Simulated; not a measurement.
## CH7BSSi, SMILES BS[SiH2]C: vertical energies of changing the electron count, step by step

Computed with the Python package of the program (0.2.0).

Notebook, run cell by cell (the value of a cell's last expression is shown):

In [1]:
```python
import dft
```

In [2]:
```python
def energy(molecule, charge=0, unpaired=0):
    calc = molecule.calculation().basis(gaussian='def2-SVPD').functional('PBE0')
    if charge:
        calc = calc.charge(charge)
    if unpaired:
        calc = calc.spin('collinear', total=unpaired)
    report = calc.run(threads=1).report
    if report['published_state_doubts']:
        print('  doubts:', report['published_state_doubts'])
    return report['free_energy_ev']
```

In [3]:
```python
geometry_ang = [
    ('B', (-1.0325, 2.1996, 0.6379)),
    ('S', (0.1241, 1.5513, -0.6407)),
    ('Si', (-0.0689, -0.4302, 0.1459)),
    ('C', (1.1283, -1.5744, -0.8254)),
    ('H', (-2.2357, 2.2574, 0.3705)),
    ('H', (-0.684, 2.6651, 1.6609)),
    ('H', (0.4209, -0.4339, 1.57)),
    ('H', (-1.3928, -0.8708, 0.0628)),
    ('H', (0.9747, -2.5947, -0.3679)),
    ('H', (0.7337, -1.5831, -1.8597)),
    ('H', (2.0975, -1.2434, -0.7338)),
]
system = dft.Crystal.molecule()
for symbol, xyz in geometry_ang:
    system = system.atom(symbol, xyz)
```

In [4]:
```python
# total-energy differences at one geometry
parent = energy(system, 0, 0)
cation = energy(system, 1, 1)
print(f'E(N)   = {parent:.5f} eV')
print(f'E(N-1) = {cation:.5f} eV  (1 unpaired)')
print(f'vertical ionisation energy {cation - parent:.3f} eV')
anion = energy(system, -1, 1)
print(f'E(N+1) = {anion:.5f} eV  (1 unpaired)')
print(f'vertical electron affinity {parent - anion:.3f} eV' + ('' if anion < parent else ' (unbound in this basis)'))
print(f'fundamental gap IP - EA = {cation + anion - 2 * parent:.3f} eV')
```
```text
E(N)   = -20524.20553 eV
E(N-1) = -20515.15216 eV  (1 unpaired)
vertical ionisation energy 9.053 eV
E(N+1) = -20524.75861 eV  (1 unpaired)
vertical electron affinity 0.553 eV
fundamental gap IP - EA = 8.500 eV
```

At this unrelaxed geometry removing an electron costs 9.05 eV and adding one releases 0.55 eV.

Notes:
- Total energies depend on the basis set; only differences at equal settings carry meaning.
- The geometry is a force-field or estimated start, not a minimum of this method, and the basis set is short of its limit. All parts are taken at fixed geometry, without zero-point energy. At an unrelaxed start these energies can be a whole eV from those at the minimum, and a small affinity can change sign.
- Finished in 18 s on 1 thread of AMD EPYC 9B14 (Zen 4) (shared host), peak memory 0.49 GiB.
